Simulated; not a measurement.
# AuBr: the potential curve near its minimum, part 2 of 3

Wanted for AuBr: the potential curve near its minimum.

Gaussian bases. The steps go on from the part before.

### 13 Bond length 2.0643 Å, PBE-D4/def2-QZVPP

The input, input.yaml:

```yaml
crystal:
  periodic: [false, false, false]
  atoms:
    - { symbol: Br, position_ang: [0.0, 0.0, 0.0] }
    - { symbol: Au, position_ang: [0.0, 0.0, 2.0643] }
basis:
  gaussian: { orbitals: def2-QZVPP.json }
hamiltonian:
  xc: pbe
  dispersion: d4
```

Command:

```bash
$ dft run input.yaml --threads 4 --pin off --max-ram 10240MiB --backend cpu --events-out ev --progress --plain --runs-dir out
```

What it wrote, cut to the lines that bear on the results:

```text
Warning: RAYON_NUM_THREADS=4 ignored (pool sized by the plan → 4); use --threads N
[...]
Functional definition: PBE
[...]
888 factors; their error is unknown
[...]
mean field -73731.88512781 eV, -2709.5968011802 hartree, gradient 2.6e-5 eV, S^2 0.000000; 0 other end points of the search recorded, 0 dependent functions left out
reference -73731.88516534 eV, -2709.5968025595 hartree; 27, 27 occupied and 150, 150 virtual orbitals, 888 factors
Total energy: -73731.92802303 eV, -2709.5983775506 hartree
```

Run time: 1.9 s. Hardware: 4 threads of Arm Neoverse N1, shared host; peak memory 0.2 GiB.

### 14 Bond length 2.1582 Å, PBE-D4/def2-QZVPP

input.yaml, as its differences from that of step 13:

```diff
@@ -4,3 +4,3 @@
     - { symbol: Br, position_ang: [0.0, 0.0, 0.0] }
-    - { symbol: Au, position_ang: [0.0, 0.0, 2.0643] }
+    - { symbol: Au, position_ang: [0.0, 0.0, 2.1582] }
 basis:
```

Command:

```bash
$ dft run input.yaml --threads 4 --pin off --max-ram 10240MiB --backend cpu --events-out ev --progress --plain --runs-dir out
```

What it wrote, cut to the lines that bear on the results:

```text
Warning: RAYON_NUM_THREADS=4 ignored (pool sized by the plan → 4); use --threads N
[...]
[... 1 set-up line as earlier in the session ...]
[...]
888 factors; their error is unknown
[...]
mean field -73732.40665640 eV, -2709.6159670024 hartree, gradient 1.4e-5 eV, S^2 0.000000; 0 other end points of the search recorded, 0 dependent functions left out
reference -73732.40669376 eV, -2709.6159683756 hartree; 27, 27 occupied and 150, 150 virtual orbitals, 888 factors
Total energy: -73732.44948183 eV, -2709.6175408079 hartree
```

Run time: 1.8 s. Hardware: 4 threads of Arm Neoverse N1, shared host; peak memory 0.2 GiB.

### 15 Bond length 2.2403 Å, PBE-D4/def2-QZVPP

input.yaml, as its differences from that of step 14:

```diff
@@ -4,3 +4,3 @@
     - { symbol: Br, position_ang: [0.0, 0.0, 0.0] }
-    - { symbol: Au, position_ang: [0.0, 0.0, 2.1582] }
+    - { symbol: Au, position_ang: [0.0, 0.0, 2.2403] }
 basis:
```

Command:

```bash
$ dft run input.yaml --threads 4 --pin off --max-ram 10240MiB --backend cpu --events-out ev --progress --plain --runs-dir out
```

What it wrote, cut to the lines that bear on the results:

```text
Warning: RAYON_NUM_THREADS=4 ignored (pool sized by the plan → 4); use --threads N
[...]
[... 1 set-up line as earlier in the session ...]
[...]
888 factors; their error is unknown
[...]
mean field -73732.63548190 eV, -2709.6243761847 hartree, gradient 2.2e-5 eV, S^2 0.000000; 0 other end points of the search recorded, 0 dependent functions left out
reference -73732.63551927 eV, -2709.6243775580 hartree; 27, 27 occupied and 150, 150 virtual orbitals, 888 factors
Total energy: -73732.67822474 eV, -2709.6259469548 hartree
```

Wall time 1.6 s (4 threads of Arm Neoverse N1, shared host); peak memory 0.2 GiB.

### 16 Bond length 2.2989 Å, PBE-D4/def2-QZVPP

input.yaml, as its differences from that of step 15:

```diff
@@ -4,3 +4,3 @@
     - { symbol: Br, position_ang: [0.0, 0.0, 0.0] }
-    - { symbol: Au, position_ang: [0.0, 0.0, 2.2403] }
+    - { symbol: Au, position_ang: [0.0, 0.0, 2.2989] }
 basis:
```

Command:

```bash
$ dft run input.yaml --threads 4 --pin off --max-ram 10240MiB --backend cpu --events-out ev --progress --plain --runs-dir out
```

What it wrote, cut to the lines that bear on the results:

```text
Warning: RAYON_NUM_THREADS=4 ignored (pool sized by the plan → 4); use --threads N
[...]
[... 1 set-up line as earlier in the session ...]
[...]
888 factors; their error is unknown
[...]
mean field -73732.70708722 eV, -2709.6270076316 hartree, gradient 1.7e-5 eV, S^2 0.000000; 0 other end points of the search recorded, 0 dependent functions left out
reference -73732.70712467 eV, -2709.6270090077 hartree; 27, 27 occupied and 150, 150 virtual orbitals, 888 factors
Total energy: -73732.74975676 eV, -2709.6285757083 hartree
```

Run time: 1.8 s. Hardware: 4 threads of Arm Neoverse N1, shared host; peak memory 0.2 GiB.

### 17 Bond length 2.3458 Å, PBE-D4/def2-QZVPP

input.yaml, as its differences from that of step 16:

```diff
@@ -4,3 +4,3 @@
     - { symbol: Br, position_ang: [0.0, 0.0, 0.0] }
-    - { symbol: Au, position_ang: [0.0, 0.0, 2.2989] }
+    - { symbol: Au, position_ang: [0.0, 0.0, 2.3458] }
 basis:
```

Command:

```bash
$ dft run input.yaml --threads 4 --pin off --max-ram 10240MiB --backend cpu --events-out ev --progress --plain --runs-dir out
```

What it wrote, cut to the lines that bear on the results:

```text
Warning: RAYON_NUM_THREADS=4 ignored (pool sized by the plan → 4); use --threads N
[...]
[... 1 set-up line as earlier in the session ...]
[...]
888 factors; their error is unknown
[...]
mean field -73732.72316877 eV, -2709.6275986174 hartree, gradient 1.5e-5 eV, S^2 0.000000; 0 other end points of the search recorded, 0 dependent functions left out
reference -73732.72320632 eV, -2709.6275999974 hartree; 27, 27 occupied and 150, 150 virtual orbitals, 888 factors
Total energy: -73732.76576995 eV, -2709.6291641821 hartree
```

Run time: 1.9 s. Hardware: 4 threads of Arm Neoverse N1, shared host; peak memory 0.2 GiB.

### 18 Bond length 2.4045 Å, PBE-D4/def2-QZVPP

input.yaml, as its differences from that of step 17:

```diff
@@ -4,3 +4,3 @@
     - { symbol: Br, position_ang: [0.0, 0.0, 0.0] }
-    - { symbol: Au, position_ang: [0.0, 0.0, 2.3458] }
+    - { symbol: Au, position_ang: [0.0, 0.0, 2.4045] }
 basis:
```

Command:

```bash
$ dft run input.yaml --threads 4 --pin off --max-ram 10240MiB --backend cpu --events-out ev --progress --plain --runs-dir out
```

What it wrote, cut to the lines that bear on the results:

```text
Warning: RAYON_NUM_THREADS=4 ignored (pool sized by the plan → 4); use --threads N
[...]
[... 1 set-up line as earlier in the session ...]
[...]
888 factors; their error is unknown
[...]
mean field -73732.70329640 eV, -2709.6268683215 hartree, gradient 1.8e-5 eV, S^2 0.000000; 0 other end points of the search recorded, 0 dependent functions left out
reference -73732.70333413 eV, -2709.6268697081 hartree; 27, 27 occupied and 150, 150 virtual orbitals, 888 factors
Total energy: -73732.74579857 eV, -2709.6284302474 hartree
```

It took 1.9 s on 4 threads of Arm Neoverse N1, shared host; peak memory 0.2 GiB.

### 19 Bond length 2.4749 Å, PBE-D4/def2-QZVPP

input.yaml, as its differences from that of step 18:

```diff
@@ -4,3 +4,3 @@
     - { symbol: Br, position_ang: [0.0, 0.0, 0.0] }
-    - { symbol: Au, position_ang: [0.0, 0.0, 2.4045] }
+    - { symbol: Au, position_ang: [0.0, 0.0, 2.4749] }
 basis:
```

Command:

```bash
$ dft run input.yaml --threads 4 --pin off --max-ram 10240MiB --backend cpu --events-out ev --progress --plain --runs-dir out
```

What it wrote, cut to the lines that bear on the results:

```text
Warning: RAYON_NUM_THREADS=4 ignored (pool sized by the plan → 4); use --threads N
[...]
[... 1 set-up line as earlier in the session ...]
[...]
888 factors; their error is unknown
[...]
mean field -73732.63525335 eV, -2709.6243677855 hartree, gradient 2.1e-5 eV, S^2 0.000000; 0 other end points of the search recorded, 0 dependent functions left out
reference -73732.63529137 eV, -2709.6243691827 hartree; 27, 27 occupied and 150, 150 virtual orbitals, 888 factors
Total energy: -73732.67761476 eV, -2709.6259245387 hartree
```

Wall time 1.8 s (4 threads of Arm Neoverse N1, shared host); peak memory 0.2 GiB.

### 20 Bond length 2.557 Å, PBE-D4/def2-QZVPP

input.yaml, as its differences from that of step 19:

```diff
@@ -4,3 +4,3 @@
     - { symbol: Br, position_ang: [0.0, 0.0, 0.0] }
-    - { symbol: Au, position_ang: [0.0, 0.0, 2.4749] }
+    - { symbol: Au, position_ang: [0.0, 0.0, 2.557] }
 basis:
```

Command:

```bash
$ dft run input.yaml --threads 4 --pin off --max-ram 10240MiB --backend cpu --events-out ev --progress --plain --runs-dir out
```

What it wrote, cut to the lines that bear on the results:

```text
Warning: RAYON_NUM_THREADS=4 ignored (pool sized by the plan → 4); use --threads N
[...]
[... 1 set-up line as earlier in the session ...]
[...]
888 factors; their error is unknown
[...]
mean field -73732.51368300 eV, -2709.6199001576 hartree, gradient 2.3e-5 eV, S^2 0.000000; 0 other end points of the search recorded, 0 dependent functions left out
reference -73732.51372145 eV, -2709.6199015706 hartree; 27, 27 occupied and 150, 150 virtual orbitals, 888 factors
Total energy: -73732.55584594 eV, -2709.6214496170 hartree
```

Wall time 1.7 s (4 threads of Arm Neoverse N1, shared host); peak memory 0.2 GiB.

### 21 Bond length 2.6743 Å, PBE-D4/def2-QZVPP

input.yaml, as its differences from that of step 20:

```diff
@@ -4,3 +4,3 @@
     - { symbol: Br, position_ang: [0.0, 0.0, 0.0] }
-    - { symbol: Au, position_ang: [0.0, 0.0, 2.557] }
+    - { symbol: Au, position_ang: [0.0, 0.0, 2.6743] }
 basis:
```

Command:

```bash
$ dft run input.yaml --threads 4 --pin off --max-ram 10240MiB --backend cpu --events-out ev --progress --plain --runs-dir out
```

What it wrote, cut to the lines that bear on the results:

```text
Warning: RAYON_NUM_THREADS=4 ignored (pool sized by the plan → 4); use --threads N
[...]
[... 1 set-up line as earlier in the session ...]
[...]
888 factors; their error is unknown
[...]
mean field -73732.29266530 eV, -2709.6117779068 hartree, gradient 3.2e-5 eV, S^2 0.000000; 3 other end points of the search recorded, 0 dependent functions left out
reference -73732.29270449 eV, -2709.6117793471 hartree; 27, 27 occupied and 150, 150 virtual orbitals, 888 factors
Total energy: -73732.33447046 eV, -2709.6133142182 hartree
```

It took 4.5 s on 4 threads of Arm Neoverse N1, shared host; peak memory 0.33 GiB.

### 22 Bond length 2.0643 Å, r2SCAN-D4/def2-QZVPP

The input, input.yaml:

```yaml
crystal:
  periodic: [false, false, false]
  atoms:
    - { symbol: Br, position_ang: [0.0, 0.0, 0.0] }
    - { symbol: Au, position_ang: [0.0, 0.0, 2.0643] }
basis:
  gaussian: { orbitals: def2-QZVPP.json }
hamiltonian:
  xc: r2scan
  dispersion: d4
```

Command:

```bash
$ dft run input.yaml --threads 4 --pin off --max-ram 10240MiB --backend cpu --events-out ev --progress --plain --runs-dir out
```

What it wrote, cut to the lines that bear on the results:

```text
Warning: RAYON_NUM_THREADS=4 ignored (pool sized by the plan → 4); use --threads N
[...]
Functional definition: r2SCAN
[...]
888 factors; their error is unknown
[...]
mean field -73742.35927876 eV, -2709.9817191279 hartree, gradient 2.1e-5 eV, S^2 0.000000; 0 other end points of the search recorded, 0 dependent functions left out
reference -73742.35929002 eV, -2709.9817195418 hartree; 27, 27 occupied and 150, 150 virtual orbitals, 888 factors
Total energy: -73742.36671987 eV, -2709.9819925837 hartree
```

Wall time 3.9 s (4 threads of Arm Neoverse N1, shared host); peak memory 0.23 GiB.

### 23 Bond length 2.1582 Å, r2SCAN-D4/def2-QZVPP

input.yaml, as its differences from that of step 22:

```diff
@@ -4,3 +4,3 @@
     - { symbol: Br, position_ang: [0.0, 0.0, 0.0] }
-    - { symbol: Au, position_ang: [0.0, 0.0, 2.0643] }
+    - { symbol: Au, position_ang: [0.0, 0.0, 2.1582] }
 basis:
```

Command:

```bash
$ dft run input.yaml --threads 4 --pin off --max-ram 10240MiB --backend cpu --events-out ev --progress --plain --runs-dir out
```

What it wrote, cut to the lines that bear on the results:

```text
Warning: RAYON_NUM_THREADS=4 ignored (pool sized by the plan → 4); use --threads N
[...]
[... 1 set-up line as earlier in the session ...]
[...]
888 factors; their error is unknown
[...]
mean field -73742.85859737 eV, -2710.0000687485 hartree, gradient 2.5e-5 eV, S^2 0.000000; 0 other end points of the search recorded, 0 dependent functions left out
reference -73742.85860873 eV, -2710.0000691660 hartree; 27, 27 occupied and 150, 150 virtual orbitals, 888 factors
Total energy: -73742.86603787 eV, -2710.0003421819 hartree
```

It took 3.8 s on 4 threads of Arm Neoverse N1, shared host; peak memory 0.23 GiB.

### 24 Bond length 2.2403 Å, r2SCAN-D4/def2-QZVPP

input.yaml, as its differences from that of step 23:

```diff
@@ -4,3 +4,3 @@
     - { symbol: Br, position_ang: [0.0, 0.0, 0.0] }
-    - { symbol: Au, position_ang: [0.0, 0.0, 2.1582] }
+    - { symbol: Au, position_ang: [0.0, 0.0, 2.2403] }
 basis:
```

Command:

```bash
$ dft run input.yaml --threads 4 --pin off --max-ram 10240MiB --backend cpu --events-out ev --progress --plain --runs-dir out
```

What it wrote, cut to the lines that bear on the results:

```text
Warning: RAYON_NUM_THREADS=4 ignored (pool sized by the plan → 4); use --threads N
[...]
[... 1 set-up line as earlier in the session ...]
[...]
888 factors; their error is unknown
[...]
mean field -73743.06799314 eV, -2710.0077639013 hartree, gradient 2.7e-5 eV, S^2 0.000000; 0 other end points of the search recorded, 0 dependent functions left out
reference -73743.06800463 eV, -2710.0077643233 hartree; 27, 27 occupied and 150, 150 virtual orbitals, 888 factors
Total energy: -73743.07543189 eV, -2710.0080372703 hartree
```

It took 3.9 s on 4 threads of Arm Neoverse N1, shared host; peak memory 0.22 GiB.

### 25 Bond length 2.2989 Å, r2SCAN-D4/def2-QZVPP

input.yaml, as its differences from that of step 24:

```diff
@@ -4,3 +4,3 @@
     - { symbol: Br, position_ang: [0.0, 0.0, 0.0] }
-    - { symbol: Au, position_ang: [0.0, 0.0, 2.2403] }
+    - { symbol: Au, position_ang: [0.0, 0.0, 2.2989] }
 basis:
```

Command:

```bash
$ dft run input.yaml --threads 4 --pin off --max-ram 10240MiB --backend cpu --events-out ev --progress --plain --runs-dir out
```

What it wrote, cut to the lines that bear on the results:

```text
Warning: RAYON_NUM_THREADS=4 ignored (pool sized by the plan → 4); use --threads N
[...]
[... 1 set-up line as earlier in the session ...]
[...]
888 factors; their error is unknown
[...]
mean field -73743.12595115 eV, -2710.0098938189 hartree, gradient 2.5e-5 eV, S^2 0.000000; 0 other end points of the search recorded, 0 dependent functions left out
reference -73743.12596274 eV, -2710.0098942446 hartree; 27, 27 occupied and 150, 150 virtual orbitals, 888 factors
Total energy: -73743.13338785 eV, -2710.0101671125 hartree
```

Wall time 3.8 s (4 threads of Arm Neoverse N1, shared host); peak memory 0.22 GiB.

### 26 Bond length 2.3458 Å, r2SCAN-D4/def2-QZVPP

input.yaml, as its differences from that of step 25:

```diff
@@ -4,3 +4,3 @@
     - { symbol: Br, position_ang: [0.0, 0.0, 0.0] }
-    - { symbol: Au, position_ang: [0.0, 0.0, 2.2989] }
+    - { symbol: Au, position_ang: [0.0, 0.0, 2.3458] }
 basis:
```

Command:

```bash
$ dft run input.yaml --threads 4 --pin off --max-ram 10240MiB --backend cpu --events-out ev --progress --plain --runs-dir out
```

What it wrote, cut to the lines that bear on the results:

```text
Warning: RAYON_NUM_THREADS=4 ignored (pool sized by the plan → 4); use --threads N
[...]
[... 1 set-up line as earlier in the session ...]
[...]
888 factors; their error is unknown
[...]
mean field -73743.13116997 eV, -2710.0100856069 hartree, gradient 2.1e-5 eV, S^2 0.000000; 0 other end points of the search recorded, 0 dependent functions left out
reference -73743.13118165 eV, -2710.0100860360 hartree; 27, 27 occupied and 150, 150 virtual orbitals, 888 factors
Total energy: -73743.13860449 eV, -2710.0103588204 hartree
```

It took 3.8 s on 4 threads of Arm Neoverse N1, shared host; peak memory 0.22 GiB.

### 27 Bond length 2.4045 Å, r2SCAN-D4/def2-QZVPP

input.yaml, as its differences from that of step 26:

```diff
@@ -4,3 +4,3 @@
     - { symbol: Br, position_ang: [0.0, 0.0, 0.0] }
-    - { symbol: Au, position_ang: [0.0, 0.0, 2.3458] }
+    - { symbol: Au, position_ang: [0.0, 0.0, 2.4045] }
 basis:
```

Command:

```bash
$ dft run input.yaml --threads 4 --pin off --max-ram 10240MiB --backend cpu --events-out ev --progress --plain --runs-dir out
```

What it wrote, cut to the lines that bear on the results:

```text
Warning: RAYON_NUM_THREADS=4 ignored (pool sized by the plan → 4); use --threads N
[...]
[... 1 set-up line as earlier in the session ...]
[...]
888 factors; their error is unknown
[...]
mean field -73743.09784897 eV, -2710.0088610825 hartree, gradient 1.6e-5 eV, S^2 0.000000; 0 other end points of the search recorded, 0 dependent functions left out
reference -73743.09786077 eV, -2710.0088615163 hartree; 27, 27 occupied and 150, 150 virtual orbitals, 888 factors
Total energy: -73743.10528001 eV, -2710.0091341683 hartree
```

Run time: 3.6 s. Hardware: 4 threads of Arm Neoverse N1, shared host; peak memory 0.22 GiB.

[end of part 2 of 3]
